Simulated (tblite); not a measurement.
# C2H3AlF2 (SMILES C=[CH][Al]([F])[F]): IPEA1-xTB (coupling 0.002 1/fs, Langevin dynamics, md temperature 100 K, start temperature 100 K)

Wanted: molecular dynamics of C2H3AlF2. Input form: an ASE script.

The calculation is run with tblite 0.8.0.

6 further runs of the same task are left out: 6 set aside as unsound or not needed.

### Step 1. The structure to begin with

C2H3AlF2 has 8 atoms, charge 0, and is taken as a singlet. As SMILES, `C=[CH][Al]([F])[F]`. All atoms were displaced at random from a relaxed shape. The run starts from this shape.

Bond lengths: C1–C2 1.346 Å, C2–Al3 1.953 Å, Al3–F4 1.623 Å, Al3–F5 1.626 Å, C1–H6 1.096 Å, C1–H7 1.105 Å, C2–H8 1.094 Å. Angles: C1–C2–Al3 120.9°, C2–Al3–F4 120.1°, C2–Al3–F5 121.6°, F4–Al3–F5 118.3°, C1–C2–H8 115.6°, Al3–C2–H8 123.4°, C2–C1–H6 124.2°, C2–C1–H7 122.7°, H6–C1–H7 113.1°.

### Step 2. Molecular dynamics at IPEA1-xTB (coupling 0.002 1/fs, Langevin dynamics, md temperature 100 K, start temperature 100 K)

Contents of xtb_job.py:

```python
import json
import numpy as np
from ase import Atoms
from ase.units import Bohr
from tblite.ase import TBLite
from ase.units import Hartree
from ase.units import Debye
from ase import units
from ase.md.velocitydistribution import MaxwellBoltzmannDistribution, Stationary, ZeroRotation
from ase.md.langevin import Langevin

atoms = Atoms(["C", "C", "Al", "F", "F", "H", "H", "H"], positions=Bohr * np.array([
    [0.872350, -0.042326, 2.541532],
    [-0.380035, -1.113294, 0.604023],
    [-0.487848, 0.507204, -2.709741],
    [-1.998374, -0.824030, -5.024438],
    [0.901405, 3.198526, -3.230419],
    [1.886054, 1.759273, 2.417857],
    [0.936246, -0.889343, 4.448754],
    [-1.387652, -2.863230, 1.050444],
]))
start = atoms.get_positions()

atoms.calc = TBLite(method="IPEA1-xTB", charge=0, verbosity=0)
MaxwellBoltzmannDistribution(atoms, temperature_K=100, rng=np.random.default_rng(675))
Stationary(atoms)
ZeroRotation(atoms)
dyn = Langevin(atoms, timestep=0.25 * units.fs, temperature_K=100, friction=0.002 / units.fs, fixcm=False, rng=np.random.default_rng(675), trajectory="md.traj", logfile="-", loginterval=10)
dyn.run(400)
print(f"Potential energy: {atoms.get_potential_energy() / Hartree:.6f} Eh")
print(f"Dipole: {np.linalg.norm(atoms.get_dipole_moment()) / Debye:.4f} D")
for a, q in zip(atoms, atoms.get_charges()):
    print(f"{a.symbol}{a.index + 1} {q:+.4f}")
print("Final positions (angstrom):")
for a in atoms:
    print(f"{a.symbol:<2} {a.x:12.6f} {a.y:12.6f} {a.z:12.6f}")
json.dump(dict(energy=atoms.get_potential_energy(), forces=atoms.get_forces().tolist(), dipole=atoms.get_dipole_moment().tolist(), charges=atoms.get_charges().tolist(),
               symbols=atoms.get_chemical_symbols(), start=start.tolist(), final=atoms.positions.tolist()), open("results.json", "w"))
```

Run with:

```bash
$ python xtb_job.py
```

The program printed:

```text
Time[ps]      Etot[eV]     Epot[eV]     Ekin[eV]    T[K]
0.0000        -509.2288    -509.3179       0.0891    86.1
0.0025        -509.2228    -509.3153       0.0925    89.5
0.0050        -509.2197    -509.3128       0.0931    90.0
0.0075        -509.2192    -509.3055       0.0862    83.4
0.0100        -509.2162    -509.3153       0.0991    95.8
0.0125        -509.2061    -509.2979       0.0918    88.8
0.0150        -509.2083    -509.2984       0.0900    87.1
0.0175        -509.2077    -509.2874       0.0797    77.1
0.0200        -509.2085    -509.2871       0.0786    76.0
0.0225        -509.2095    -509.2682       0.0587    56.7
0.0250        -509.2113    -509.2736       0.0623    60.2
0.0275        -509.2159    -509.2935       0.0776    75.0
0.0300        -509.2115    -509.3259       0.1144   110.6
0.0325        -509.2216    -509.3426       0.1210   117.0
0.0350        -509.2219    -509.3409       0.1191   115.1
0.0375        -509.2214    -509.3233       0.1019    98.5
0.0400        -509.2157    -509.3015       0.0858    83.0
0.0425        -509.2179    -509.2763       0.0584    56.5
0.0450        -509.2188    -509.2738       0.0550    53.2
0.0475        -509.2218    -509.3066       0.0848    82.0
0.0500        -509.2234    -509.3469       0.1235   119.5
0.0525        -509.2158    -509.3505       0.1347   130.3
0.0550        -509.2201    -509.3295       0.1094   105.8
0.0575        -509.2200    -509.3171       0.0971    93.9
0.0600        -509.2158    -509.3219       0.1061   102.6
0.0625        -509.2151    -509.3219       0.1068   103.3
0.0650        -509.2144    -509.3091       0.0947    91.6
0.0675        -509.2147    -509.2984       0.0837    80.9
0.0700        -509.2187    -509.2981       0.0794    76.8
0.0725        -509.2247    -509.3111       0.0863    83.5
0.0750        -509.2158    -509.3263       0.1105   106.8
0.0775        -509.2133    -509.3284       0.1151   111.3
0.0800        -509.2093    -509.3241       0.1148   111.0
0.0825        -509.2058    -509.3140       0.1081   104.6
0.0850        -509.2106    -509.2904       0.0798    77.2
0.0875        -509.2098    -509.2592       0.0494    47.8
0.0900        -509.2108    -509.2542       0.0433    41.9
0.0925        -509.2105    -509.2794       0.0689    66.6
0.0950        -509.2131    -509.3201       0.1071   103.5
0.0975        -509.2079    -509.3347       0.1268   122.6
0.1000        -509.2152    -509.3382       0.1230   118.9
Potential energy: -18.717832 Eh
Dipole: 4.8567 D
C1 -0.0273
C2 -0.0451
Al3 +0.4673
F4 -0.2806
F5 -0.2871
H6 +0.0563
H7 +0.0633
H8 +0.0532
Final positions (angstrom):
C      0.519441    -0.004917     1.367096
C     -0.206937    -0.496870     0.374892
Al    -0.327046     0.223825    -1.404096
F     -0.907630    -0.459552    -2.768840
F      0.266720     1.701717    -1.805893
H      1.035342     0.932401     1.261305
H      0.649569    -0.509777     2.322686
H     -0.697314    -1.452234     0.471900
```

Run time: 1.8 s. Hardware: 1 thread of Arm Neoverse V2, shared host.

The path in brief:

```
step  potential energy change (eV)  largest force (eV/Å)  temperature (K)
   0                        0.0000                1.4842               86
  20                        0.0050                1.2281               90
  40                        0.0026                0.7859               96
  60                        0.0195                1.0418               87
  80                        0.0308                1.5906               76
 100                        0.0443                1.7082               60
 120                       -0.0080                0.7477              111
 140                       -0.0231                1.2648              115
 160                        0.0163                1.4820               83
 180                        0.0440                1.5968               53
 200                       -0.0291                1.1517              120
 220                       -0.0116                1.5161              106
 240                       -0.0040                0.9223              103
 260                        0.0087                1.8111               92
 280                        0.0197                1.6559               77
 300                       -0.0084                0.6813              107
 320                       -0.0062                1.8151              111
 340                        0.0274                1.5244               77
 360                        0.0637                1.6974               42
 380                       -0.0023                1.2186              104
 400                       -0.0203                1.1661              119
```

### Step 3. Results

At IPEA1-xTB (coupling 0.002 1/fs, Langevin dynamics, md temperature 100 K, start temperature 100 K):

```
                          quantity         value
potential energy of the last frame  -18.71783 Eh
```

Mulliken charges run from -0.29 on F5 to +0.47 on Al3. The run spans only 100 fs, so it is not equilibrated: the temperature averages 95 K over its second half, against 86 K at the start.
